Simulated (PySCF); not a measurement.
# C₃H₅BN₂: core binding energies at several levels of theory, part 2 of 4

PySCF 2.14.0. Atoms count from 0. Earlier steps stand in the parts before.

**5. Core holes by ΔSCF: PBE0, X2C**

Job settings and geometry (Å):

```
{"job": {"kind": "xps", "xc": "PBE0"}, "charge": 0, "multiplicity": 1}
B      2.386344    -0.129988     0.168160
N      0.866874    -0.171578     0.041878
C     -0.278601    -0.212342    -0.051388
C     -1.729066    -0.305111    -0.157504
C     -2.354013     0.944159    -0.588146
N     -2.867825     1.921322    -0.927437
H      2.627542    -0.468499     1.318298
H      2.805130    -0.920960    -0.665206
H      2.704350     1.026430    -0.066845
H     -2.140084    -0.602349     0.822783
H     -1.984084    -1.107886    -0.870778
```

Method: delta-SCF UKS PBE0, pcX-2 on the ionised atom, pcseg-1 elsewhere, spin-free X2C.

Output:

```text
ground state, core basis on atom 0 (B), 140 functions
  cycle   1  E = -251.25379118  |g| = 6.28e-01
  cycle   2  E = -250.71781497  |g| = 1.62e+00
  cycle   3  E = -251.37349998  |g| = 8.21e-02
  cycle   4  E = -251.37513401  |g| = 5.39e-02
  cycle   5  E = -251.37577996  |g| = 9.13e-03
  cycle   6  E = -251.37580562  |g| = 2.06e-03
  cycle   7  E = -251.37580605  |g| = 1.53e-03
  cycle   8  E = -251.37580612  |g| = 2.12e-04
  E(ground) = -251.37554749 Eh
hole in B 1s of atom 0
  cycle   1  E = -243.83339261  |g| = 1.18e+00
  cycle   2  E = -243.69475725  |g| = 1.10e+00
  cycle   3  E = -244.17943168  |g| = 4.01e-01
  cycle   4  E = -244.21428812  |g| = 2.98e-01
  cycle   5  E = -244.25082904  |g| = 4.61e-02
  cycle   6  E = -244.25146961  |g| = 2.70e-02
  cycle   7  E = -244.25176865  |g| = 6.60e-03
  cycle   8  E = -244.25179387  |g| = 1.20e-03
  cycle   9  E = -244.25179590  |g| = 6.08e-04
  cycle  10  E = -244.25179669  |g| = 2.30e-04
  E(ion) = -244.25151635 Eh   <S^2> = 0.7622   hole on atom = 1.000   binding energy = 193.855 eV
ground state, core basis on atom 1 (N), 140 functions
  cycle   1  E = -251.39650119  |g| = 7.53e-02
  cycle   2  E = -251.39620271  |g| = 4.58e-02
  cycle   3  E = -251.39599200  |g| = 5.61e-02
  cycle   4  E = -251.39662219  |g| = 7.73e-03
  cycle   5  E = -251.39663714  |g| = 2.35e-03
  cycle   6  E = -251.39663795  |g| = 2.74e-04
  E(ground) = -251.39653359 Eh
hole in N 1s of atom 1
  cycle   1  E = -235.72636379  |g| = 1.87e+00
  cycle   2  E = -234.01851843  |g| = 2.52e+00
  cycle   3  E = -236.16349827  |g| = 6.94e-01
  cycle   4  E = -235.99565447  |g| = 9.16e-01
  cycle   5  E = -236.39718709  |g| = 2.17e-01
  cycle   6  E = -236.42268910  |g| = 1.06e-01
  cycle   7  E = -236.42803636  |g| = 4.47e-02
  cycle   8  E = -236.42901622  |g| = 5.65e-03
  cycle   9  E = -236.42908186  |g| = 3.46e-03
  cycle  10  E = -236.42913820  |g| = 2.29e-03
  cycle  11  E = -236.42916871  |g| = 1.15e-03
  cycle  12  E = -236.42917502  |g| = 4.71e-04
  E(ion) = -236.42909489 Eh   <S^2> = 0.7865   hole on atom = 1.000   binding energy = 407.285 eV
ground state, core basis on atom 2 (C), 140 functions
  cycle   1  E = -251.38828353  |g| = 7.37e-02
  cycle   2  E = -251.38637826  |g| = 1.05e-01
  cycle   3  E = -251.38841912  |g| = 3.64e-02
  cycle   4  E = -251.38867647  |g| = 1.18e-02
  cycle   5  E = -251.38870644  |g| = 1.05e-03
  cycle   6  E = -251.38870697  |g| = 1.25e-04
  E(ground) = -251.38881043 Eh
hole in C 1s of atom 2
  cycle   1  E = -240.03948034  |g| = 1.52e+00
  cycle   2  E = -236.77573276  |g| = 2.64e+00
  cycle   3  E = -240.29620293  |g| = 7.04e-01
  cycle   4  E = -240.51616688  |g| = 4.54e-01
  cycle   5  E = -240.57348671  |g| = 2.69e-01
  cycle   6  E = -240.60602253  |g| = 6.87e-02
  cycle   7  E = -240.60766829  |g| = 2.69e-02
  cycle   8  E = -240.60808888  |g| = 7.76e-03
  cycle   9  E = -240.60818731  |g| = 4.31e-03
  cycle  10  E = -240.60826718  |g| = 2.52e-03
  cycle  11  E = -240.60828811  |g| = 9.65e-04
  cycle  12  E = -240.60828859  |g| = 3.72e-04
  E(ion) = -240.60835419 Eh   <S^2> = 0.8271   hole on atom = 1.000   binding energy = 293.351 eV
ground state, core basis on atom 3 (C), 140 functions
  cycle   1  E = -251.38410791  |g| = 6.01e-02
  cycle   2  E = -251.38403584  |g| = 2.68e-02
  cycle   3  E = -251.38394531  |g| = 3.40e-02
  cycle   4  E = -251.38418569  |g| = 7.87e-03
  cycle   5  E = -251.38419834  |g| = 1.25e-03
  cycle   6  E = -251.38419953  |g| = 2.52e-04
  E(ground) = -251.38427662 Eh
hole in C 1s of atom 3
  cycle   1  E = -240.01385598  |g| = 1.51e+00
  cycle   2  E = -234.61595633  |g| = 3.22e+00
  cycle   3  E = -240.01438664  |g| = 9.70e-01
  cycle   4  E = -240.38673141  |g| = 6.49e-01
  cycle   5  E = -240.52018264  |g| = 2.43e-01
  cycle   6  E = -240.55939901  |g| = 7.90e-02
  cycle   7  E = -240.56213856  |g| = 3.17e-02
  cycle   8  E = -240.56242106  |g| = 1.82e-02
  cycle   9  E = -240.56257253  |g| = 2.72e-03
  cycle  10  E = -240.56257783  |g| = 9.41e-04
  cycle  11  E = -240.56258034  |g| = 4.09e-04
  E(ion) = -240.56266058 Eh   <S^2> = 0.7620   hole on atom = 1.000   binding energy = 294.471 eV
ground state, core basis on atom 4 (C), 140 functions
  cycle   1  E = -251.38884444  |g| = 6.21e-02
  cycle   2  E = -251.38872707  |g| = 3.31e-02
  cycle   3  E = -251.38862128  |g| = 4.01e-02
  cycle   4  E = -251.38894598  |g| = 7.91e-03
  cycle   5  E = -251.38896021  |g| = 2.05e-03
  cycle   6  E = -251.38896151  |g| = 1.83e-04
  E(ground) = -251.38899600 Eh
hole in C 1s of atom 4
  cycle   1  E = -240.07588071  |g| = 1.51e+00
  cycle   2  E = -234.16786139  |g| = 2.67e+00
  cycle   3  E = -239.58128511  |g| = 1.26e+00
  cycle   4  E = -240.43301285  |g| = 6.03e-01
  cycle   5  E = -240.58145787  |g| = 2.35e-01
  cycle   6  E = -240.60095340  |g| = 1.41e-01
  cycle   7  E = -240.60833029  |g| = 5.88e-02
  cycle   8  E = -240.60987124  |g| = 9.27e-03
  cycle   9  E = -240.60997628  |g| = 5.23e-03
  cycle  10  E = -240.61004202  |g| = 3.71e-03
  cycle  11  E = -240.61008644  |g| = 2.08e-03
  cycle  12  E = -240.61009685  |g| = 6.56e-04
  cycle  13  E = -240.61009813  |g| = 1.75e-04
  E(ion) = -240.61015452 Eh   <S^2> = 0.8004   hole on atom = 1.000   binding energy = 293.307 eV
ground state, core basis on atom 5 (N), 140 functions
  cycle   1  E = -251.39530450  |g| = 7.90e-02
  cycle   2  E = -251.39402834  |g| = 8.56e-02
  cycle   3  E = -251.39493212  |g| = 5.51e-02
  cycle   4  E = -251.39555711  |g| = 9.09e-03
  cycle   5  E = -251.39557453  |g| = 6.37e-04
  cycle   6  E = -251.39557530  |g| = 1.83e-04
  E(ground) = -251.39554068 Eh
hole in N 1s of atom 5
  cycle   1  E = -235.78205205  |g| = 1.85e+00
  cycle   2  E = -230.57799782  |g| = 2.69e+00
  cycle   3  E = -235.60214138  |g| = 1.13e+00
  cycle   4  E = -236.19680835  |g| = 8.04e-01
  cycle   5  E = -236.45095378  |g| = 1.94e-01
  cycle   6  E = -236.46209585  |g| = 1.56e-01
  cycle   7  E = -236.47235351  |g| = 3.02e-02
  cycle   8  E = -236.47297078  |g| = 1.09e-02
  cycle   9  E = -236.47305631  |g| = 3.42e-03
  cycle  10  E = -236.47308073  |g| = 1.75e-03
  cycle  11  E = -236.47309012  |g| = 6.81e-04
  cycle  12  E = -236.47309116  |g| = 3.68e-04
  E(ion) = -236.47309619 Eh   <S^2> = 0.7898   hole on atom = 1.000   binding energy = 406.060 eV
```

Run time: 72 s. Hardware: 1 thread of Arm Neoverse N1, shared host; peak memory 0.51 GiB.

The holes in one table. −ε is the ground-state orbital energy:

| hole | stands for | environment | ΔSCF (eV) | −ε (eV) | ⟨S²⟩ |
| --- | --- | --- | --- | --- | --- |
| B1s on B0 | B0 | boron bonded to N, 3 H | 193.85 | 183.1 | 0.762 |
| N1s on N1 | N1 | donor nitrogen of a Lewis adduct | 407.28 | 394.5 | 0.786 |
| C1s on C2 | C2 | nitrilium-type carbon | 293.35 | 281.8 | 0.827 |
| C1s on C3 | C3 | sp3 CH2 α to a nitrile | 294.47 | 282.4 | 0.762 |
| C1s on C4 | C4 | nitrile carbon | 293.31 | 280.9 | 0.800 |
| N1s on N5 | N5 | nitrile nitrogen | 406.06 | 393.0 | 0.790 |

**6. Core holes by ΔSCF: PBE, X2C**

Settings changed since step 5:

```diff
@@ -1,2 +1,2 @@
-{"job": {"kind": "xps", "xc": "PBE0"}, "charge": 0, "multiplicity": 1}
+{"job": {"kind": "xps", "xc": "PBE"}, "charge": 0, "multiplicity": 1}
 B      2.386344    -0.129988     0.168160
```

Method: delta-SCF UKS PBE, pcX-2 on the ionised atom, pcseg-1 elsewhere, spin-free X2C.

Output:

```text
ground state, core basis on atom 0 (B), 140 functions
  cycle   1  E = -251.24593317  |g| = 6.32e-01
  cycle   2  E = -249.91855201  |g| = 2.24e+00
  cycle   3  E = -251.35883757  |g| = 2.14e-01
  cycle   4  E = -251.36867714  |g| = 1.22e-01
  cycle   5  E = -251.37102590  |g| = 8.92e-02
  cycle   6  E = -251.37275646  |g| = 1.57e-02
  cycle   7  E = -251.37280546  |g| = 4.91e-03
  cycle   8  E = -251.37281417  |g| = 1.29e-03
  cycle   9  E = -251.37281477  |g| = 3.14e-04
  E(ground) = -251.37247314 Eh
hole in B 1s of atom 0
  cycle   1  E = -243.83548284  |g| = 1.18e+00
  cycle   2  E = -242.04507048  |g| = 1.92e+00
  cycle   3  E = -243.84007424  |g| = 9.15e-01
  cycle   4  E = -244.14174140  |g| = 5.19e-01
  cycle   5  E = -244.25229556  |g| = 1.09e-01
  cycle   6  E = -244.24938787  |g| = 1.40e-01
  cycle   7  E = -244.25748674  |g| = 3.97e-02
  cycle   8  E = -244.25820902  |g| = 5.43e-03
  cycle   9  E = -244.25822383  |g| = 1.89e-03
  cycle  10  E = -244.25822651  |g| = 5.29e-04
  cycle  11  E = -244.25822671  |g| = 2.09e-04
  E(ion) = -244.25785424 Eh   <S^2> = 0.7605   hole on atom = 1.000   binding energy = 193.599 eV
ground state, core basis on atom 1 (N), 140 functions
  cycle   1  E = -251.39222176  |g| = 9.50e-02
  cycle   2  E = -251.39055122  |g| = 9.48e-02
  cycle   3  E = -251.38984447  |g| = 1.11e-01
  cycle   4  E = -251.39231067  |g| = 2.33e-02
  cycle   5  E = -251.39245095  |g| = 8.31e-03
  cycle   6  E = -251.39246581  |g| = 1.29e-03
  cycle   7  E = -251.39246579  |g| = 2.71e-04
  E(ground) = -251.39232717 Eh
hole in N 1s of atom 1
  cycle   1  E = -235.74476285  |g| = 1.88e+00
  cycle   2  E = -228.92580238  |g| = 3.33e+00
  cycle   3  E = -228.64467200  |g| = 2.52e+00
  cycle   4  E = -235.96440770  |g| = 8.60e-01
  cycle   5  E = -233.78938356  |g| = 1.96e+00
  cycle   6  E = -236.34125513  |g| = 4.41e-01
  cycle   7  E = -236.24292884  |g| = 5.93e-01
  cycle   8  E = -236.38822310  |g| = 2.84e-01
  cycle   9  E = -236.43791900  |g| = 1.38e-01
  cycle  10  E = -236.44979560  |g| = 2.61e-02
  cycle  11  E = -236.45032799  |g| = 7.86e-03
  cycle  12  E = -236.45036254  |g| = 3.97e-03
  cycle  13  E = -236.45037035  |g| = 1.60e-03
  cycle  14  E = -236.45037276  |g| = 3.32e-04
  E(ion) = -236.45027282 Eh   <S^2> = 0.7673   hole on atom = 1.000   binding energy = 406.594 eV
ground state, core basis on atom 2 (C), 140 functions
  cycle   1  E = -251.38373049  |g| = 9.01e-02
  cycle   2  E = -251.37735126  |g| = 1.79e-01
  cycle   3  E = -251.38340112  |g| = 6.38e-02
  cycle   4  E = -251.38408105  |g| = 3.28e-02
  cycle   5  E = -251.38431810  |g| = 3.65e-03
  cycle   6  E = -251.38432238  |g| = 5.19e-04
  cycle   7  E = -251.38432311  |g| = 2.46e-04
  E(ground) = -251.38447244 Eh
hole in C 1s of atom 2
  cycle   1  E = -240.06061582  |g| = 1.53e+00
  cycle   2  E = -235.23075634  |g| = 3.09e+00
  cycle   3  E = -240.08545689  |g| = 9.64e-01
  cycle   4  E = -240.06509273  |g| = 1.08e+00
  cycle   5  E = -240.30310428  |g| = 7.23e-01
  cycle   6  E = -240.62014714  |g| = 1.66e-01
  cycle   7  E = -240.61104622  |g| = 2.25e-01
  cycle   8  E = -240.63267505  |g| = 4.34e-02
  cycle   9  E = -240.63382309  |g| = 5.75e-03
  cycle  10  E = -240.63383952  |g| = 2.70e-03
  cycle  11  E = -240.63384408  |g| = 1.14e-03
  cycle  12  E = -240.63384562  |g| = 3.53e-04
  E(ion) = -240.63394079 Eh   <S^2> = 0.7907   hole on atom = 1.000   binding energy = 292.537 eV
ground state, core basis on atom 3 (C), 140 functions
  cycle   1  E = -251.38009576  |g| = 7.42e-02
  cycle   2  E = -251.37978044  |g| = 4.31e-02
  cycle   3  E = -251.37893135  |g| = 7.56e-02
  cycle   4  E = -251.38011892  |g| = 1.91e-02
  cycle   5  E = -251.38019572  |g| = 5.25e-03
  cycle   6  E = -251.38020190  |g| = 6.47e-04
  cycle   7  E = -251.38020247  |g| = 2.03e-04
  E(ground) = -251.38031879 Eh
hole in C 1s of atom 3
  cycle   1  E = -240.03065223  |g| = 1.52e+00
  cycle   2  E = -229.98562510  |g| = 4.04e+00
  cycle   3  E = -239.65886961  |g| = 1.26e+00
  cycle   4  E = -240.08099231  |g| = 1.07e+00
  cycle   5  E = -239.91716587  |g| = 9.36e-01
  cycle   6  E = -240.57509209  |g| = 1.16e-01
  cycle   7  E = -240.57449051  |g| = 1.16e-01
  cycle   8  E = -240.58130637  |g| = 6.35e-02
  cycle   9  E = -240.58313985  |g| = 1.43e-02
  cycle  10  E = -240.58325625  |g| = 2.77e-03
  cycle  11  E = -240.58326134  |g| = 7.61e-04
  cycle  12  E = -240.58326108  |g| = 2.61e-04
  E(ion) = -240.58338130 Eh   <S^2> = 0.7599   hole on atom = 1.000   binding energy = 293.800 eV
ground state, core basis on atom 4 (C), 140 functions
  cycle   1  E = -251.38474801  |g| = 7.68e-02
  cycle   2  E = -251.38401637  |g| = 6.43e-02
  cycle   3  E = -251.38311824  |g| = 9.08e-02
  cycle   4  E = -251.38481278  |g| = 1.91e-02
  cycle   5  E = -251.38488752  |g| = 8.45e-03
  cycle   6  E = -251.38490429  |g| = 6.48e-04
  cycle   7  E = -251.38490271  |g| = 2.30e-04
  E(ground) = -251.38496107 Eh
hole in C 1s of atom 4
  cycle   1  E = -240.09163168  |g| = 1.52e+00
  cycle   2  E = -229.24500078  |g| = 3.80e+00
  cycle   3  E = -239.46829903  |g| = 1.39e+00
  cycle   4  E = -240.02362437  |g| = 1.20e+00
  cycle   5  E = -235.84607649  |g| = 1.79e+00
  cycle   6  E = -240.59097381  |g| = 2.63e-01
  cycle   7  E = -240.12598090  |g| = 8.35e-01
  cycle   8  E = -240.58238203  |g| = 2.77e-01
  cycle   9  E = -240.63041840  |g| = 7.17e-02
  cycle  10  E = -240.63031142  |g| = 4.61e-02
  cycle  11  E = -240.63258115  |g| = 9.06e-03
  cycle  12  E = -240.63253939  |g| = 1.02e-02
  cycle  13  E = -240.63263743  |g| = 4.24e-03
  cycle  14  E = -240.63265892  |g| = 7.51e-04
  cycle  15  E = -240.63265969  |g| = 5.32e-04
  cycle  16  E = -240.63265999  |g| = 1.79e-04
  E(ion) = -240.63273166 Eh   <S^2> = 0.8161   hole on atom = 1.000   binding energy = 292.583 eV
ground state, core basis on atom 5 (N), 140 functions
  cycle   1  E = -251.39144249  |g| = 9.85e-02
  cycle   2  E = -251.38674159  |g| = 1.54e-01
  cycle   3  E = -251.38985945  |g| = 9.60e-02
  cycle   4  E = -251.39168936  |g| = 2.61e-02
  cycle   5  E = -251.39184678  |g| = 1.56e-03
  cycle   6  E = -251.39184826  |g| = 8.77e-04
  cycle   7  E = -251.39184745  |g| = 1.23e-04
  E(ground) = -251.39181422 Eh
hole in N 1s of atom 5
  cycle   1  E = -235.79819831  |g| = 1.86e+00
  cycle   2  E = -230.04730791  |g| = 2.94e+00
  cycle   3  E = -235.24695689  |g| = 1.34e+00
  cycle   4  E = -235.89253140  |g| = 1.20e+00
  cycle   5  E = -236.31225392  |g| = 4.92e-01
  cycle   6  E = -236.45650691  |g| = 2.02e-01
  cycle   7  E = -236.47504581  |g| = 1.61e-01
  cycle   8  E = -236.49153025  |g| = 3.83e-02
  cycle   9  E = -236.49228807  |g| = 2.13e-02
  cycle  10  E = -236.49232399  |g| = 1.40e-02
  cycle  11  E = -236.49252678  |g| = 1.86e-03
  cycle  12  E = -236.49253026  |g| = 5.21e-04
  cycle  13  E = -236.49253087  |g| = 3.47e-04
  E(ion) = -236.49253221 Eh   <S^2> = 0.7992   hole on atom = 1.000   binding energy = 405.430 eV
```

Wall time 39 s (1 thread of Arm Neoverse N1, shared host); peak memory 0.51 GiB.

The holes in one table. −ε is the ground-state orbital energy:

| hole | stands for | environment | ΔSCF (eV) | −ε (eV) | ⟨S²⟩ |
| --- | --- | --- | --- | --- | --- |
| B1s on B0 | B0 | boron bonded to N, 3 H | 193.60 | 175.7 | 0.760 |
| N1s on N1 | N1 | donor nitrogen of a Lewis adduct | 406.59 | 383.4 | 0.767 |
| C1s on C2 | C2 | nitrilium-type carbon | 292.54 | 272.2 | 0.791 |
| C1s on C3 | C3 | sp3 CH2 α to a nitrile | 293.80 | 273.0 | 0.760 |
| C1s on C4 | C4 | nitrile carbon | 292.58 | 271.4 | 0.816 |
| N1s on N5 | N5 | nitrile nitrogen | 405.43 | 381.9 | 0.799 |

[end of part 2 of 4]
